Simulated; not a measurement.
# An N vacancy in zincblende AlN, 63 atoms, charge 0

How high is the barrier for this jump? The start is relaxed, a band joins it to the far end, and PBEsol and HSE06 are the levels used.

Program: an electronic-structure code, PAW, plane waves. These are calculated values, not measurements.

### Step 1. The system as built

63 atoms (32 Al, 31 N); a = 8.755 Å, b = 8.755 Å, c = 8.755 Å, α = 90.00°, β = 90.00°, γ = 90.00°. All atoms were shaken off their sites by about 0.02 Å along each axis. Defect site 1: (0.625, 0.625, 0.625). Starting moments add up to 1 μB.

Plan of the steps: (2) PBEsol relaxation at the single k point (¼, ¼, ¼), on 1 × NVIDIA GB200 with 8 threads of Arm Neoverse-V2; (3) HSE06 single point at the single k point (¼, ¼, ¼), on 1 × NVIDIA GB200 with 8 threads of Arm Neoverse-V2; (4) PBEsol band at the single k point (¼, ¼, ¼), on 1 × NVIDIA GB200 with 8 threads of Arm Neoverse-V2; (5) HSE06 single point at the single k point (¼, ¼, ¼), on 1 × NVIDIA GB200 with 8 threads of Arm Neoverse-V2.

### Step 2. PBEsol relaxation in the fixed cell

The input, in.yaml:

```yaml
crystal:
  lattice:
    - [8.755444, 0.000000, 0.000000]
    - [0.000000, 8.755444, 0.000000]
    - [0.000000, 0.000000, 8.755444]
  atoms:
    - { symbol: Al, position: [0.000044, 0.002248, 0.998073] }
    - { symbol: Al, position: [0.002721, 0.000054, 0.500010] }
    - { symbol: Al, position: [0.002317, 0.500780, 0.999358] }
    - { symbol: Al, position: [0.996827, 0.504986, 0.502281] }
    - { symbol: Al, position: [0.496994, 0.000768, 0.000435] }
    - { symbol: Al, position: [0.497102, 0.001245, 0.501116] }
    - { symbol: Al, position: [0.496777, 0.502901, 0.998271] }
    - { symbol: Al, position: [0.499346, 0.499661, 0.499258], spin: 0.25 }
    - { symbol: Al, position: [0.250987, 0.248630, 0.997962] }
    - { symbol: Al, position: [0.246670, 0.250555, 0.501130] }
    - { symbol: Al, position: [0.254410, 0.751924, 0.999777] }
    - { symbol: Al, position: [0.248102, 0.746444, 0.497692] }
    - { symbol: Al, position: [0.752723, 0.252958, 0.002182] }
    - { symbol: Al, position: [0.742788, 0.251467, 0.499796] }
    - { symbol: Al, position: [0.748919, 0.748950, 0.999392] }
    - { symbol: Al, position: [0.750411, 0.752699, 0.500008], spin: 0.25 }
    - { symbol: Al, position: [0.248253, 0.996568, 0.252046] }
    - { symbol: Al, position: [0.252784, 0.001615, 0.748554] }
    - { symbol: Al, position: [0.248938, 0.491847, 0.252561] }
    - { symbol: Al, position: [0.248953, 0.498730, 0.746047] }
    - { symbol: Al, position: [0.746728, 0.998750, 0.249538] }
    - { symbol: Al, position: [0.749061, 0.997566, 0.750636] }
    - { symbol: Al, position: [0.749937, 0.503688, 0.246875] }
    - { symbol: Al, position: [0.751638, 0.501298, 0.751562], spin: 0.25 }
    - { symbol: Al, position: [0.994958, 0.254020, 0.250303] }
    - { symbol: Al, position: [0.999152, 0.248473, 0.747310] }
    - { symbol: Al, position: [0.000519, 0.751111, 0.247230] }
    - { symbol: Al, position: [0.999342, 0.748664, 0.750472] }
    - { symbol: Al, position: [0.502159, 0.249840, 0.249762] }
    - { symbol: Al, position: [0.499807, 0.249562, 0.749340] }
    - { symbol: Al, position: [0.501493, 0.753929, 0.248660] }
    - { symbol: Al, position: [0.497379, 0.747430, 0.750882], spin: 0.25 }
    - { symbol: N, position: [0.125082, 0.127110, 0.127076] }
    - { symbol: N, position: [0.122456, 0.120918, 0.625684] }
    - { symbol: N, position: [0.123571, 0.622857, 0.125237] }
    - { symbol: N, position: [0.124473, 0.625970, 0.624377] }
    - { symbol: N, position: [0.622495, 0.127311, 0.123412] }
    - { symbol: N, position: [0.627239, 0.127393, 0.629358] }
    - { symbol: N, position: [0.624314, 0.624185, 0.122955] }
    - { symbol: N, position: [0.373283, 0.371452, 0.123683] }
    - { symbol: N, position: [0.377346, 0.375133, 0.623134] }
    - { symbol: N, position: [0.379835, 0.874779, 0.124095] }
    - { symbol: N, position: [0.378129, 0.877374, 0.623313] }
    - { symbol: N, position: [0.876603, 0.376731, 0.124385] }
    - { symbol: N, position: [0.874687, 0.374069, 0.624172] }
    - { symbol: N, position: [0.873851, 0.874069, 0.128068] }
    - { symbol: N, position: [0.872242, 0.873493, 0.623894] }
    - { symbol: N, position: [0.375007, 0.124058, 0.374213] }
    - { symbol: N, position: [0.371692, 0.121366, 0.877582] }
    - { symbol: N, position: [0.373742, 0.628104, 0.376319] }
    - { symbol: N, position: [0.374829, 0.621257, 0.875986] }
    - { symbol: N, position: [0.870751, 0.124041, 0.373601] }
    - { symbol: N, position: [0.876001, 0.127626, 0.871577] }
    - { symbol: N, position: [0.877826, 0.622325, 0.374060] }
    - { symbol: N, position: [0.878431, 0.625604, 0.873554] }
    - { symbol: N, position: [0.127874, 0.376495, 0.377537] }
    - { symbol: N, position: [0.123954, 0.373170, 0.871683] }
    - { symbol: N, position: [0.128513, 0.876044, 0.372042] }
    - { symbol: N, position: [0.125119, 0.877714, 0.873290] }
    - { symbol: N, position: [0.624516, 0.377813, 0.376667] }
    - { symbol: N, position: [0.627458, 0.374404, 0.874659] }
    - { symbol: N, position: [0.622097, 0.873919, 0.380066] }
    - { symbol: N, position: [0.625773, 0.876283, 0.875355] }
  symmetry: { detect: false }
kpoints:
  mp_grid: { grid: [1, 1, 1], shift: [0.25, 0.25, 0.25] }
hamiltonian:
  xc: pbesol
magnetization:
  spin_polarized: true
scf:
  occupations: { method: fermi_dirac, width: 0.01 }
relax:
  f_tol: 0.03
  max_steps: 80
  escape_saddle: false
  adjacent_minimum: "off"
output:
  forces: true
  eigenvalues: true
  populations: true
```

Started as:

```console
> dft run in.yaml --threads 8 --pin off --max-ram 118750MiB --runs-dir r --events-out ev --progress --plain --backend cuda --devices 0, --max-vram 170GiB
```

Only the run's report was kept, not its log:

```tsv
item	value
plane waves	13205
k points	1
bands	189
electrons	251
SCF iterations of the last step	4
free energy (eV)	-28605.0371
E at zero smearing (eV)	-28605.0371
Fermi energy (eV)	10.187
magnetisation (μB)	1.000
largest force (eV/Å)	0.024 on atom 32
```

It took 5 s on 1 × NVIDIA GB200 with 8 threads of Arm Neoverse-V2, shared host; peak host memory 1.7 GiB.

The walk:

```tsv
accepted step	energy change (eV)	largest force component (eV/Å)	SCF cycles
1	0.000	1.313	11
2	-0.525	0.906	5
3	-0.781	0.319	6
4	-0.818	0.154	10
5	-0.828	0.096	8
6	-0.830	0.018	5
7	-0.830	0.018	4
```

Largest shifts, less the median shift:

```tsv
atom	shift (Å)	dx	dy	dz
Al16	0.094	0.059	-0.057	0.045
Al8	0.093	-0.077	0.040	0.035
Al24	0.085	0.048	0.043	-0.056
Al32	0.081	-0.033	-0.030	-0.068
Al19	0.080	0.002	0.066	-0.045
N63	0.078	-0.024	-0.052	-0.053
N61	0.068	-0.010	0.050	-0.045
N47	0.064	0.042	0.047	0.013
```

Distances from the vacant site:

```tsv
atom	before (Å)	after (Å)	own shift (Å)
Al32	1.901	1.867	0.077
Al24	1.905	1.882	0.082
Al16	1.911	1.885	0.097
Al8	1.904	1.905	0.094
N61	3.097	3.034	0.064
N63	3.106	3.035	0.075
N60	3.068	3.037	0.035
N62	3.058	3.039	0.049
```

At the single k point (¼, ¼, ¼) the filled levels end at 9.890 eV and the empty ones begin at 10.486 eV, a spacing of 0.60 eV.

Where the spin sits (Löwdin, μB): Al8 +0.17, Al16 +0.13, Al24 +0.13, Al32 +0.10, N51 +0.03, N43 +0.03.

### Step 3. HSE06 on the final geometry

The input, in.yaml:

```yaml
crystal:
  lattice:
    - [8.755444, 0.000000, 0.000000]
    - [0.000000, 8.755444, 0.000000]
    - [0.000000, 0.000000, 8.755444]
  atoms:
    - { symbol: Al, position: [0.999077, 0.000137, 0.999800] }
    - { symbol: Al, position: [0.999872, 0.001596, 0.499146] }
    - { symbol: Al, position: [0.999885, 0.499481, 0.001272] }
    - { symbol: Al, position: [0.999769, 0.500257, 0.499851] }
    - { symbol: Al, position: [0.500147, 0.998501, 0.998187] }
    - { symbol: Al, position: [0.500313, 0.999904, 0.500268] }
    - { symbol: Al, position: [0.500272, 0.500657, 0.999553] }
    - { symbol: Al, position: [0.490685, 0.504192, 0.503815], spin: 0.25 }
    - { symbol: Al, position: [0.250296, 0.249671, 0.999732] }
    - { symbol: Al, position: [0.249340, 0.248430, 0.499047] }
    - { symbol: Al, position: [0.249727, 0.750562, 0.000778] }
    - { symbol: Al, position: [0.249894, 0.749661, 0.499623] }
    - { symbol: Al, position: [0.749504, 0.251342, 0.998616] }
    - { symbol: Al, position: [0.748709, 0.250640, 0.500385] }
    - { symbol: Al, position: [0.749168, 0.749452, 0.999497] }
    - { symbol: Al, position: [0.757245, 0.746102, 0.505747], spin: 0.25 }
    - { symbol: Al, position: [0.250320, 0.000081, 0.249289] }
    - { symbol: Al, position: [0.249739, 0.001120, 0.750162] }
    - { symbol: Al, position: [0.249303, 0.499386, 0.248041] }
    - { symbol: Al, position: [0.249918, 0.499998, 0.749251] }
    - { symbol: Al, position: [0.749491, 0.998937, 0.250985] }
    - { symbol: Al, position: [0.749172, 0.999837, 0.749092] }
    - { symbol: Al, position: [0.748751, 0.500773, 0.250265] }
    - { symbol: Al, position: [0.757272, 0.506124, 0.745790], spin: 0.25 }
    - { symbol: Al, position: [0.998976, 0.249880, 0.249506] }
    - { symbol: Al, position: [0.999717, 0.248868, 0.750294] }
    - { symbol: Al, position: [0.999734, 0.750697, 0.248517] }
    - { symbol: Al, position: [0.999317, 0.749926, 0.749492] }
    - { symbol: Al, position: [0.499827, 0.251192, 0.250851] }
    - { symbol: Al, position: [0.500108, 0.250456, 0.748986] }
    - { symbol: Al, position: [0.500114, 0.749314, 0.250086] }
    - { symbol: Al, position: [0.493773, 0.743983, 0.743697], spin: 0.25 }
    - { symbol: N, position: [0.124750, 0.125178, 0.124801] }
    - { symbol: N, position: [0.124764, 0.125211, 0.624700] }
    - { symbol: N, position: [0.124769, 0.625054, 0.124820] }
    - { symbol: N, position: [0.124844, 0.625255, 0.624874] }
    - { symbol: N, position: [0.624498, 0.125134, 0.124773] }
    - { symbol: N, position: [0.624807, 0.125253, 0.624908] }
    - { symbol: N, position: [0.624809, 0.625270, 0.124911] }
    - { symbol: N, position: [0.375992, 0.374779, 0.124311] }
    - { symbol: N, position: [0.372530, 0.371689, 0.625624] }
    - { symbol: N, position: [0.376146, 0.875417, 0.125111] }
    - { symbol: N, position: [0.373648, 0.877321, 0.623648] }
    - { symbol: N, position: [0.873433, 0.375022, 0.125502] }
    - { symbol: N, position: [0.876026, 0.373177, 0.623905] }
    - { symbol: N, position: [0.873568, 0.875622, 0.124517] }
    - { symbol: N, position: [0.877109, 0.878814, 0.625919] }
    - { symbol: N, position: [0.375963, 0.124662, 0.374433] }
    - { symbol: N, position: [0.376131, 0.125454, 0.875069] }
    - { symbol: N, position: [0.372437, 0.625957, 0.371289] }
    - { symbol: N, position: [0.373596, 0.624009, 0.876984] }
    - { symbol: N, position: [0.873452, 0.125889, 0.374658] }
    - { symbol: N, position: [0.873575, 0.124895, 0.875255] }
    - { symbol: N, position: [0.876091, 0.624304, 0.372790] }
    - { symbol: N, position: [0.877153, 0.626292, 0.878468] }
    - { symbol: N, position: [0.125055, 0.374717, 0.374362] }
    - { symbol: N, position: [0.124483, 0.374736, 0.875332] }
    - { symbol: N, position: [0.124479, 0.875734, 0.374393] }
    - { symbol: N, position: [0.125263, 0.875614, 0.875215] }
    - { symbol: N, position: [0.622585, 0.379907, 0.379545] }
    - { symbol: N, position: [0.626477, 0.380100, 0.870159] }
    - { symbol: N, position: [0.626467, 0.870521, 0.379711] }
    - { symbol: N, position: [0.623088, 0.870285, 0.869942] }
  symmetry: { detect: false }
kpoints:
  mp_grid: { grid: [1, 1, 1], shift: [0.25, 0.25, 0.25] }
hamiltonian:
  xc: hse06
magnetization:
  spin_polarized: true
scf:
  occupations: { method: fermi_dirac, width: 0.01 }
output:
  forces: true
  eigenvalues: true
  populations: true
  eigenstates: { kpoints: [[0.25, 0.25, 0.25]], e_range: [-6.0, 6.0], localisation: true }
```

Started as:

```console
> dft run in.yaml --threads 8 --pin off --max-ram 118750MiB --runs-dir r --events-out ev --progress --plain --backend cuda --devices 0, --max-vram 170GiB
```

Only the run's report was kept, not its log:

```tsv
item	value
plane waves	13205
k points	1
bands	189
electrons	251
SCF iterations	23
outer exchange loops	2
free energy (eV)	-29199.2689
E at zero smearing (eV)	-29199.2689
Fermi energy (eV)	10.294
magnetisation (μB)	1.000
largest force (eV/Å)	0.165 on atom 32
```

Wall time 11 s (1 × NVIDIA GB200 with 8 threads of Arm Neoverse-V2, shared host); peak host memory 2.5 GiB.

Spacing of the frontier levels at the single k point (¼, ¼, ¼): 1.42 eV (9.583 to 11.005 eV).

The states next to the gap (eigenstates.tsv), from the top filled level:

```tsv
level (eV)	spin	filling	atoms sharing it	main element	its share	largest atom
0.00	up	1.00	12.4	Al	0.67	Al8 (0.15)
1.42	up	0.00	31.3	Al	0.66	–
1.46	down	0.00	20.2	Al	0.67	Al8 (0.16)
1.53	down	0.00	31.9	Al	0.66	–
1.54	up	0.00	36.6	Al	0.65	–
1.54	down	0.00	37.5	Al	0.65	–
1.75	up	0.00	41.0	Al	0.66	–
1.95	up	0.00	42.5	Al	0.63	–
```


Largest Löwdin moments: Al8 +0.18, Al16 +0.14, Al24 +0.14, Al32 +0.12, N55 +0.03, N47 +0.03.

[end of part 1 of 2]
